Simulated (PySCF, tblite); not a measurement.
**As2Cl3Ga2GeH8N, a small molecule taken as a stand-in for a surface group (GaAs 2-ring, Ga site): infrared bands, NMR shifts, core binding energies and electronic excitations**

What infrared bands, NMR shifts, core binding energies and electronic excitations should one expect for `[Cl][Ge]([Cl])([Cl])[NH][GaH-]1[AsH2+][GaH2-][AsH2+]1`?

Computed with tblite 0.8.0 and PySCF 2.14.0; each step states its level. No surroundings beyond the atoms listed, unless a continuum is named. Atoms count from 0, parts from 1.

### Step 1. Starting point

17 atoms, charge 0, multiplicity 1; geometry: distance geometry start.

### Step 2. Relaxing the cluster with GFN1-xTB

Job settings and geometry (Å):

```
{"job": {"kind": "relax", "xc": "GFN1-xTB", "basis": "xTB"}, "charge": 0, "multiplicity": 1}
As     0.893713     2.529747     0.991131
Ga    -1.176665     1.832325     2.052101
As    -0.942594    -0.400696     1.137275
Ga     1.140161     0.273667     0.081169
N      0.998445     0.257536    -1.835539
Ge     1.164229    -1.422776    -2.706733
Cl     3.178910    -2.275629    -2.288959
Cl    -0.407331    -2.804341    -1.959662
Cl     0.925493    -1.132447    -4.909307
H      1.935118     2.804138     1.996129
H      0.660845     3.515164    -0.086728
H     -2.366246     2.567999     1.450091
H     -1.071241     1.854095     3.564386
H     -0.713618    -1.390011     2.202044
H     -1.980518    -0.708887     0.127573
H      2.329856    -0.449924     0.655116
H      1.361091     1.101415    -2.322358
```

Method: GFN1-xTB geometry optimisation, gas phase.

On the command line:

```bash
OMP_NUM_THREADS=1 python cluster_run.py task.json out
```

This one command runs all jobs of the session in turn.

Standard output:

```text
step      E/eV     max force
  0    -802.03316    1.384
  1    -802.25710    1.256
  2    -802.85032    1.388
  3    -802.96414    1.086
  4    -803.16823    0.663
  5    -803.19957    0.579
  6    -803.26463    0.311
  7    -803.27237    0.255
  8    -803.28096    0.188
  9    -803.28519    0.175
 10    -803.28951    0.158
 11    -803.29267    0.165
 12    -803.29543    0.123
 13    -803.29717    0.137
 14    -803.29830    0.103
 15    -803.29909    0.076
 16    -803.29969    0.055
 17    -803.30018    0.056
 18    -803.30065    0.057
 19    -803.30118    0.070
 20    -803.30189    0.085
 21    -803.30294    0.107
 22    -803.30440    0.129
 23    -803.30601    0.125
 24    -803.30740    0.085
 25    -803.30848    0.094
 26    -803.30935    0.084
 27    -803.31030    0.108
 28    -803.31137    0.120
 29    -803.31228    0.086
 30    -803.31297    0.067
 31    -803.31365    0.080
 32    -803.31451    0.079
 33    -803.31563    0.102
 34    -803.31684    0.112
 35    -803.31778    0.074
 36    -803.31833    0.045
 37    -803.31870    0.052
 38    -803.31915    0.087
 39    -803.31990    0.116
 40    -803.32094    0.111
 41    -803.32191    0.061
 42    -803.32247    0.050
 43    -803.32275    0.045
 44    -803.32303    0.062
 45    -803.32348    0.066
 46    -803.32412    0.070
 47    -803.32481    0.067
 48    -803.32534    0.058
 49    -803.32572    0.053
 50    -803.32607    0.051
 51    -803.32646    0.043
 52    -803.32685    0.058
 53    -803.32718    0.050
 54    -803.32744    0.041
 55    -803.32773    0.052
 56    -803.32815    0.057
 57    -803.32880    0.089
 58    -803.32959    0.098
 59    -803.33032    0.074
 60    -803.33084    0.043
 61    -803.33116    0.035
 62    -803.33139    0.034
 63    -803.33160    0.036
 64    -803.33184    0.043
 65    -803.33213    0.050
 66    -803.33245    0.043
 67    -803.33270    0.034
 68    -803.33288    0.032
 69    -803.33303    0.034
 70    -803.33322    0.044
 71    -803.33348    0.043
 72    -803.33377    0.040
 73    -803.33397    0.039
 74    -803.33407    0.028
 75    -803.33414    0.026
 76    -803.33422    0.022
 77    -803.33431    0.025
 78    -803.33444    0.030
 79    -803.33460    0.030
 80    -803.33478    0.032
 81    -803.33494    0.029
 82    -803.33507    0.032
 83    -803.33518    0.028
 84    -803.33532    0.036
 85    -803.33552    0.041
 86    -803.33580    0.054
 87    -803.33619    0.075
 88    -803.33673    0.078
 89    -803.33747    0.067
 90    -803.33833    0.072
 91    -803.33911    0.061
 92    -803.33967    0.048
 93    -803.34009    0.044
 94    -803.34049    0.049
 95    -803.34064    0.070
 96    -803.34109    0.067
 97    -803.34140    0.047
 98    -803.34190    0.029
 99    -803.34219    0.040
100    -803.34250    0.049
101    -803.34275    0.039
102    -803.34303    0.048
103    -803.34334    0.046
104    -803.34361    0.043
105    -803.34388    0.049
106    -803.34410    0.037
107    -803.34433    0.038
108    -803.34450    0.035
109    -803.34479    0.052
110    -803.34510    0.056
111    -803.34547    0.045
112    -803.34579    0.051
113    -803.34607    0.046
114    -803.34634    0.044
115    -803.34648    0.068
116    -803.34689    0.047
117    -803.34716    0.037
118    -803.34743    0.045
119    -803.34755    0.042
120    -803.34780    0.038
121    -803.34819    0.048
122    -803.34873    0.055
123    -803.34917    0.056
124    -803.34949    0.060
125    -803.34976    0.053
126    -803.35005    0.035
127    -803.35033    0.039
128    -803.35059    0.047
129    -803.35088    0.064
130    -803.35121    0.067
131    -803.35151    0.054
132    -803.35171    0.037
133    -803.35185    0.026
134    -803.35199    0.028
135    -803.35212    0.029
136    -803.35226    0.030
137    -803.35240    0.025
138    -803.35252    0.027
139    -803.35264    0.036
140    -803.35281    0.043
141    -803.35303    0.038
142    -803.35329    0.049
143    -803.35353    0.051
144    -803.35372    0.038
145    -803.35390    0.037
146    -803.35409    0.034
147    -803.35429    0.028
148    -803.35445    0.024
149    -803.35456    0.024
150    -803.35466    0.025
151    -803.35476    0.026
152    -803.35488    0.040
153    -803.35504    0.034
154    -803.35529    0.034
155    -803.35548    0.029
156    -803.35567    0.030
157    -803.35583    0.028
158    -803.35597    0.030
159    -803.35616    0.041
160    -803.35636    0.047
161    -803.35654    0.037
162    -803.35670    0.033
163    -803.35683    0.025
164    -803.35695    0.022
165    -803.35702    0.024
166    -803.35712    0.025
167    -803.35720    0.027
168    -803.35728    0.022
169    -803.35736    0.019
170    -803.35744    0.022
171    -803.35752    0.023
172    -803.35761    0.027
173    -803.35771    0.029
174    -803.35778    0.021
175    -803.35784    0.021
176    -803.35789    0.022
177    -803.35795    0.018
178    -803.35804    0.026
179    -803.35809    0.018
180    -803.35814    0.017
181    -803.35818    0.018
182    -803.35823    0.020
183    -803.35829    0.023
184    -803.35836    0.019
185    -803.35843    0.017
186    -803.35848    0.015
187    -803.35852    0.018
188    -803.35856    0.014
189    -803.35860    0.012
190    -803.35865    0.012
191    -803.35870    0.022
192    -803.35876    0.026
193    -803.35880    0.020
194    -803.35883    0.012
195    -803.35885    0.010
196    -803.35887    0.013
197    -803.35890    0.017
198    -803.35893    0.018
199    -803.35895    0.014
200    -803.35897    0.012
201    -803.35897    0.012
202    -803.35996    0.029
203    -803.36052    0.047
204    -803.36101    0.030
205    -803.36149    0.075
206    -803.36164    0.104
207    -803.36210    0.041
208    -803.36176    0.096
209    -803.36199    0.062
210    -803.35891    0.243
211    -803.36235    0.025
212    -803.36234    0.136
213    -803.36262    0.065
214    -803.36274    0.025
215    -803.36296    0.054
216    -803.36341    0.110
217    -803.36416    0.186
218    -803.36527    0.131
219    -803.36705    0.074
220    -803.36906    0.179
221    -803.37085    0.231
222    -803.37367    0.283
223    -803.37376    0.427
224    -803.38118    0.363
225    -803.39175    0.200
226    -803.38967    0.833
227    -803.40461    0.551
228    -803.41487    0.517
229    -803.34894    2.219
230    -803.41908    1.267
231    -803.44726    0.297
232    -803.45233    0.355
233    -803.45935    0.695
234    -803.47110    0.599
235    -803.48763    0.282
236    -803.49246    0.272
237    -803.50569    0.304
238    -803.49658    0.393
239    -803.51403    0.584
240    -803.48770    0.538
241    -803.51495    0.385
242    -803.52792    0.242
243    -803.53556    0.400
244    -803.53872    0.244
245    -803.54315    0.261
246    -803.55195    0.144
247    -803.55503    0.213
248    -803.56308    0.154
249    -803.56717    0.156
250    -803.56881    0.242
251    -803.57142    0.125
252    -803.57101    0.156
253    -803.57307    0.100
254    -803.57329    0.107
255    -803.57528    0.080
256    -803.57536    0.080
257    -803.57658    0.056
258    -803.57723    0.092
259    -803.57836    0.071
260    -803.57883    0.106
261    -803.57928    0.103
262    -803.57953    0.193
263    -803.58057    0.038
264    -803.58091    0.048
265    -803.58132    0.029
266    -803.58163    0.037
267    -803.58175    0.033
268    -803.58189    0.023
269    -803.58211    0.022
270    -803.58226    0.018
271    -803.58233    0.012
272    -803.58236    0.008
```

Along the way:

```csv
step,energy from step 0 (eV),largest force (eV/Å)
0,0.0000,1.3841
11,-1.2595,0.1656
22,-1.2712,0.1295
33,-1.2825,0.1021
44,-1.2899,0.0627
55,-1.2946,0.0519
66,-1.2993,0.0435
77,-1.3012,0.0249
88,-1.3036,0.0777
99,-1.3090,0.0402
110,-1.3119,0.0558
121,-1.3150,0.0480
132,-1.3186,0.0365
143,-1.3204,0.0501
154,-1.3221,0.0342
165,-1.3239,0.0237
176,-1.3247,0.0224
187,-1.3254,0.0182
198,-1.3258,0.0176
209,-1.3288,0.0621
220,-1.3359,0.1780
231,-1.4141,0.2972
242,-1.4948,0.2424
253,-1.5399,0.0995
264,-1.5478,0.0477
272,-1.5492,0.0081
```

Distances of close pairs at the start and the end, largest changes first:

```csv
bond,before (Å),after (Å),change (Å)
N4–Ge5,1.900,1.793,-0.107
Ge5–Cl6,2.227,2.133,-0.094
Ge5–Cl8,2.234,2.141,-0.094
Ge5–Cl7,2.222,2.132,-0.090
Ga1–As2,2.424,2.487,+0.063
As0–Ga1,2.429,2.491,+0.062
Ga3–H15,1.506,1.559,+0.053
Ga1–H12,1.516,1.563,+0.047
```

### Step 3. Harmonic vibrations: GFN1-xTB

Job settings and geometry (Å):

```
{"job": {"kind": "ir", "xc": "GFN1-xTB", "basis": "xTB"}, "charge": 0, "multiplicity": 1}
As    -0.193103     2.023842     0.285997
Ga    -2.332633     0.948112     0.970486
As    -0.867756    -0.963581     1.591902
Ga     1.247031     0.133657     0.946626
N      1.953091    -0.726206    -0.624442
Ge     1.097932    -1.182004    -2.132736
Cl     1.815854    -0.221151    -3.896299
Cl     1.120718    -3.266205    -2.582038
Cl    -0.950411    -0.610645    -1.886718
H      0.123954     3.327138     0.914434
H     -0.001972     2.569776    -1.073431
H     -3.331288     0.675393    -0.185136
H     -2.873024     1.639070     2.264170
H     -0.962517    -1.435975     2.992419
H     -1.112891    -2.319331     1.058906
H      2.330540     0.364258     2.043981
H      2.936475    -0.956147    -0.688121
```

Method: GFN1-xTB harmonic vibrations, gas phase.

Standard output:

```text
mode    cm-1     km/mol
  1      12.4      0.26
  2      27.4      0.87
  3      56.2      1.13
  4      59.4      8.77
  5      67.5      4.25
  6      79.6      2.17
  7      80.9     25.00
  8     122.5     20.03
  9     127.4     11.15
 10     138.4      6.27
 11     146.3     15.78
 12     160.0     96.10
 13     176.5     22.03
 14     181.5     16.14
 15     202.2     81.09
 16     204.1     12.06
 17     216.4     18.35
 18     218.7     36.37
 19     229.3      0.12
 20     346.2      2.50
 21     363.1     19.96
 22     372.5    211.44
 23     374.9    165.55
 24     400.8     43.46
 25     436.7    172.00
 26     439.3     32.15
 27     504.9    729.56
 28     558.0    260.40
 29     570.3     71.52
 30     595.5     95.74
 31     601.6    429.79
 32     625.0    290.09
 33     705.7    134.16
 34     756.4    423.36
 35    1014.6    324.83
 36    1022.9    134.66
 37    1037.0      5.18
 38    1826.7    932.99
 39    1843.7    853.66
 40    1896.2    468.71
 41    2052.6   1341.00
 42    2063.1    281.73
 43    2088.1    703.15
 44    2089.0    593.49
 45    3400.5     11.30
```

The strongest bands and the atoms that carry them:

```csv
cm⁻¹,km/mol,atoms
505,729.6,"H15 35 %, H10 20 %, H14 19 %"
1827,933.0,"H15 86 %, H12 12 %"
1844,853.7,"H12 86 %, H15 11 %"
2053,1341.0,"H9 40 %, H13 33 %, H10 14 %, H14 12 %"
2088,703.1,"H10 78 %, H9 20 %"
2089,593.5,"H14 77 %, H13 21 %"
```

### Step 4. Shielding tensors: PBE0/pcSseg-1

Settings changed since step 3:

```diff
@@ -1,2 +1,2 @@
-{"job": {"kind": "ir", "xc": "GFN1-xTB", "basis": "xTB"}, "charge": 0, "multiplicity": 1}
+{"job": {"kind": "nmr", "xc": "PBE0", "basis": "pcSseg-1"}, "charge": 0, "multiplicity": 1}
 As    -0.193103     2.023842     0.285997
```

Method: GIAO PBE0/pcSseg-1 NMR shielding, non-relativistic, gas phase.

Standard output:

```text
coarse grid: 80760 points
cycle   1  E = -11835.5628159215  dE = -2.397e+00  |g| = 1.960e+00  |ddm| = 4.702e+00
cycle   2  E = -11835.3344061535  dE =  2.284e-01  |g| = 2.175e+00  |ddm| = 2.191e+00
cycle   3  E = -11835.8219214114  dE = -4.875e-01  |g| = 3.277e-01  |ddm| = 1.553e+00
cycle   4  E = -11835.8385610322  dE = -1.664e-02  |g| = 1.449e-01  |ddm| = 3.556e-01
cycle   5  E = -11835.8424132510  dE = -3.852e-03  |g| = 3.588e-02  |ddm| = 1.381e-01
cycle   6  E = -11835.8426796926  dE = -2.664e-04  |g| = 6.115e-03  |ddm| = 3.837e-02
cycle   7  E = -11835.8426868667  dE = -7.174e-06  |g| = 2.360e-03  |ddm| = 7.500e-03
final grid: 154976 points
cycle   8  E = -11835.8428569223  dE =  6.214e-07  |g| = 3.245e-03  |ddm| = 5.405e-03
cycle   9  E = -11835.8428547262  dE =  2.196e-06  |g| = 4.813e-03  |ddm| = 5.923e-03
cycle  10  E = -11835.8428583270  dE = -3.601e-06  |g| = 5.131e-04  |ddm| = 3.890e-03
cycle  11  E = -11835.8428583804  dE = -5.339e-08  |g| = 5.573e-05  |ddm| = 4.430e-04
cycle  12  E = -11835.8428583810  dE = -6.330e-10  |g| = 6.068e-06  |ddm| = 5.527e-05
converged SCF energy = -11835.8428583810

GIAO shielding tensors (ppm)
atom      isotropic    diamagn.    paramagn.     s11        s22        s33       span
  0 As    1744.603    2881.097   -1136.493   1594.108   1745.763   1893.940    299.832
  1 Ga    1528.466    2634.595   -1106.129   1485.122   1549.925   1550.351     65.229
  2 As    1744.007    2881.090   -1137.082   1593.284   1745.193   1893.544    300.260
  3 Ga    1460.308    2635.861   -1175.554   1425.705   1452.807   1502.411     76.707
  4 N      180.808     328.785    -147.978    148.335    177.117    216.971     68.635
  5 Ge    1213.932    2755.954   -1542.022   1132.093   1177.918   1331.784    199.691
  6 Cl     757.728    1146.642    -388.914    605.600    678.254    989.332    383.732
  7 Cl     757.497    1146.614    -389.117    605.506    678.051    988.934    383.428
  8 Cl     775.948    1151.505    -375.557    678.844    720.300    928.699    249.855
  9 H       28.133      30.601      -2.468     20.308     21.125     42.967     22.660
 10 H       27.972      31.314      -3.342     19.038     24.495     40.383     21.345
 11 H       26.572      27.567      -0.995     19.395     23.000     37.322     17.927
 12 H       26.736      27.287      -0.551     20.056     20.962     39.191     19.134
 13 H       28.126      30.590      -2.464     20.280     21.119     42.977     22.697
 14 H       27.970      31.318      -3.348     19.039     24.514     40.356     21.317
 15 H       26.207      27.013      -0.806     19.435     20.042     39.144     19.709
 16 H       29.870      28.522       1.348     20.311     28.102     41.195     20.884
```

Run time: 2.5 min. Hardware: 1 thread of AMD EPYC 9R45, shared host; peak memory 2.4 GiB.

No reference compound was run at this level, so shieldings alone are listed. Atoms listed in one row are averaged.

```csv
atoms,environment,σ (ppm)
H15,"hydrogen on a Ga bonded to 2 As, N",26.21
H11,hydrogen on a Ga bonded to 2 As,26.57
H12,hydrogen on a Ga bonded to 2 As,26.74
"H10, H14",hydrogen on an arsenic bonded to 2 Ga,27.97
"H9, H13",hydrogen on an arsenic bonded to 2 Ga,28.13
H16,"hydrogen on a nitrogen bonded to Ga, Ge",29.87
"As0, As2","arsenic bonded to 2 Ga, 2 H",1744
Ga3,"Ga bonded to 2 As, N, H",1460
Ga1,"Ga bonded to 2 As, 2 H",1528
N4,"nitrogen bonded to Ga, Ge, H",180.8
Ge5,"germanium bonded to 3 Cl, N",1214
"Cl6, Cl7",chlorine bonded to Ge,758
Cl8,chlorine bonded to Ge,776
```

The run also stored atomic charges by several schemes (e):

```csv
atoms,Mulliken,IAO,Hirshfeld,ESP fit
"As0, As2",-0.54,0.10,0.09,-0.13
Ga1,0.51,0.11,0.19,0.32
Ga3,0.91,0.36,0.28,0.49
N4,-0.96,-0.85,-0.38,-0.77
Ge5,1.07,1.04,0.42,0.34
"Cl6, Cl7",-0.28,-0.29,-0.15,-0.12
Cl8,-0.29,-0.28,-0.08,-0.13
```

Mayer bond orders: As0–Ga1 0.49, Ga1–As2 0.50, As2–Ga3 0.54, Ga3–N4 0.61, N4–Ge5 1.11, Ge5–Cl6 0.99, Ge5–Cl7 0.99, Ge5–Cl8 0.93, Ga3–As0 0.54.

Ring of atoms As0, Ga1, As2, Ga3: NICS(0) -0.6, NICS(1) -1.4, NICS(1)zz 1.0 ppm (means of both faces).

The two faces differ (NICS(1)zz 3.5 and -1.5 ppm).

Orbitals, density, ELF and potential are computed afterwards from the orbital file.

Frontier orbitals at PBE0/pcSseg-1, with the share of their density that lies nearest to each atom:

```csv
orbital,energy (eV),lies on
HOMO,-7.46,"N4 42 %; As0, As2 about 13 % each"
LUMO,-1.53,"As0, As2 about 12 % each; Ga3 11 %; Ge5 9 %"
```

ELF in a plane through or near 4 of the atoms.

Values, 10 rows by 14 columns:
```
0.00 0.00 0.00 0.00 0.00 0.00 0.00 0.00 0.00 0.00 0.00 0.00 0.00 0.00
0.00 0.00 0.00 0.00 0.00 0.00 0.00 0.20 0.03 0.00 0.00 0.00 0.00 0.00
0.00 0.01 0.24 0.55 0.33 0.00 0.47 1.00 0.69 0.10 0.02 0.00 0.00 0.00
0.00 0.28 0.85 0.53 0.69 0.01 0.02 0.80 0.54 0.70 0.11 0.02 0.00 0.00
0.00 0.16 0.65 0.72 0.17 0.21 0.20 0.08 0.71 0.15 0.25 0.99 0.82 0.00
0.00 0.00 0.06 0.30 0.62 0.21 0.38 0.05 0.25 0.56 0.18 1.00 0.98 0.00
0.00 0.32 0.86 0.48 0.49 0.05 0.03 0.25 0.59 0.74 0.17 0.47 0.14 0.00
0.00 0.11 0.63 0.87 0.64 0.00 0.33 1.00 0.72 0.32 0.08 0.00 0.00 0.00
0.00 0.00 0.05 0.19 0.06 0.00 0.17 0.98 0.35 0.04 0.00 0.00 0.00 0.00
0.00 0.00 0.00 0.00 0.00 0.00 0.00 0.00 0.00 0.00 0.00 0.00 0.00 0.00
```
The map spans 13.1 Å across and 10.7 Å up, centred on the molecule. Atoms in the plane (x, y in Å): Ge5 (-2.6, 0.0), H10 (0.4, -2.7), H12 (4.0, 0.0), H14 (0.4, 2.7).

On the surface of density 0.002 e/bohr³ the electrostatic potential runs from -0.51 V near Cl6 to 1.65 V near H16.

### Step 5. X-ray photoelectron lines: SCAN, X2C

Settings changed since step 4:

```diff
@@ -1,2 +1,2 @@
-{"job": {"kind": "nmr", "xc": "PBE0", "basis": "pcSseg-1"}, "charge": 0, "multiplicity": 1}
+{"job": {"kind": "xps", "holes": 3}, "charge": 0, "multiplicity": 1}
 As    -0.193103     2.023842     0.285997
```

Level: delta-SCF UKS SCAN, pcX-2 on the ionised atom, pcseg-1 elsewhere, spin-free X2C.

Standard output:

```text
ground state, core basis on atom 4 (N), 274 functions
  cycle   1  E = -11928.32995687  |g| = 6.89e-01
  cycle   2  E = -11928.07431242  |g| = 1.24e+00
  cycle   3  E = -11928.42882268  |g| = 2.59e-01
  cycle   4  E = -11928.44499149  |g| = 7.88e-02
  cycle   5  E = -11928.44658793  |g| = 2.76e-02
  cycle   6  E = -11928.44679641  |g| = 5.80e-03
  cycle   7  E = -11928.44679110  |g| = 2.73e-03
  cycle   8  E = -11928.44680244  |g| = 6.26e-04
  cycle   9  E = -11928.44681265  |g| = 1.61e-04
  E(ground) = -11928.91049530 Eh
hole in N 1s of atom 4
  cycle   1  E = -11912.85418195  |g| = 1.88e+00
  cycle   2  E = -11909.18891877  |g| = 2.86e+00
  cycle   3  E = -11913.13872135  |g| = 7.68e-01
  cycle   4  E = -11913.44618567  |g| = 4.80e-01
  cycle   5  E = -11913.59288209  |g| = 1.54e-01
  cycle   6  E = -11913.60407209  |g| = 4.68e-02
  cycle   7  E = -11913.60538768  |g| = 1.49e-02
  cycle   8  E = -11913.60553502  |g| = 3.48e-03
  cycle   9  E = -11913.60553507  |g| = 1.87e-03
  cycle  10  E = -11913.60554317  |g| = 7.47e-04
  cycle  11  E = -11913.60554116  |g| = 3.32e-04
  E(ion) = -11914.06638521 Eh   <S^2> = 0.7691   hole on atom = 1.000   binding energy = 403.929 eV
ground state, core basis on atom 6 (Cl), 285 functions
  cycle   1  E = -11928.61569415  |g| = 4.86e-01
  cycle   2  E = -11928.61549671  |g| = 6.25e-02
  cycle   3  E = -11928.61410652  |g| = 9.28e-02
  cycle   4  E = -11928.61604558  |g| = 2.11e-02
  cycle   5  E = -11928.61614248  |g| = 7.46e-03
  cycle   6  E = -11928.61615833  |g| = 1.13e-03
  cycle   7  E = -11928.61615836  |g| = 1.59e-04
  E(ground) = -11929.06604975 Eh
hole in Cl 2p of atom 6
  cycle   1  E = -11920.54295853  |g| = 1.71e+00
  cycle   2  E = -11919.40228645  |g| = 1.62e+00
  cycle   3  E = -11920.55515893  |g| = 7.80e-01
  cycle   4  E = -11921.00241769  |g| = 1.87e-01
  cycle   5  E = -11921.00894989  |g| = 1.81e-01
  cycle   6  E = -11921.02192865  |g| = 1.02e-01
  cycle   7  E = -11921.02725664  |g| = 1.34e-02
  cycle   8  E = -11921.02734086  |g| = 6.06e-03
  cycle   9  E = -11921.02736742  |g| = 1.69e-03
  cycle  10  E = -11921.02736781  |g| = 5.93e-04
  cycle  11  E = -11921.02736776  |g| = 2.30e-04
  E(ion) = -11921.48521942 Eh   <S^2> = 0.7526   hole on atom = 1.001   binding energy = 206.285 eV
  2p3/2 = 205.695 eV   2p1/2 = 207.349 eV
ground state, core basis on atom 8 (Cl), 285 functions
  cycle   1  E = -11928.61606438  |g| = 4.85e-01
  cycle   2  E = -11928.61617355  |g| = 4.90e-02
  cycle   3  E = -11928.61591362  |g| = 4.84e-02
  cycle   4  E = -11928.61641133  |g| = 1.59e-02
  cycle   5  E = -11928.61647466  |g| = 5.45e-03
  cycle   6  E = -11928.61648236  |g| = 1.33e-03
  cycle   7  E = -11928.61649186  |g| = 1.35e-04
  E(ground) = -11929.06600761 Eh
hole in Cl 2p of atom 8
  cycle   1  E = -11920.53182442  |g| = 1.71e+00
  cycle   2  E = -11919.48737741  |g| = 1.62e+00
  cycle   3  E = -11920.65031327  |g| = 6.99e-01
  cycle   4  E = -11920.99406536  |g| = 1.91e-01
  cycle   5  E = -11921.00300896  |g| = 1.55e-01
  cycle   6  E = -11921.01273999  |g| = 8.85e-02
  cycle   7  E = -11921.01676286  |g| = 1.41e-02
  cycle   8  E = -11921.01686206  |g| = 5.56e-03
  cycle   9  E = -11921.01688694  |g| = 1.31e-03
  cycle  10  E = -11921.01688765  |g| = 4.54e-04
  E(ion) = -11921.47468215 Eh   <S^2> = 0.7521   hole on atom = 1.001   binding energy = 206.570 eV
  2p3/2 = 205.986 eV   2p1/2 = 207.640 eV
```

Wall time 50 s (1 thread of AMD EPYC 9R45, shared host); peak memory 1 GiB.

The holes in one table. −ε is the ground-state orbital energy:

```csv
hole,stands for,environment,ΔSCF (eV; 2p as the shell's mean),−ε (eV),⟨S²⟩
N1s on N4,N4,"nitrogen bonded to Ga, Ge, H",403.93,386.1,0.769
Cl2p on Cl6,"Cl6, Cl7",chlorine bonded to Ge,206.25,193.7,0.753
Cl2p on Cl8,Cl8,chlorine bonded to Ge,206.54,194.0,0.752
```

Each hole run stands for the others of its class of like atoms.

With the spin-orbit splitting: Cl6 2p3/2 205.69, 2p1/2 207.35 eV; Cl8 2p3/2 205.99, 2p1/2 207.64 eV. The table gives each 2p level as the mean over the whole 2p shell (two parts 2p3/2, one part 2p1/2), which differs a little from the single hole in the log.

(Continued in part 2 of 2.)
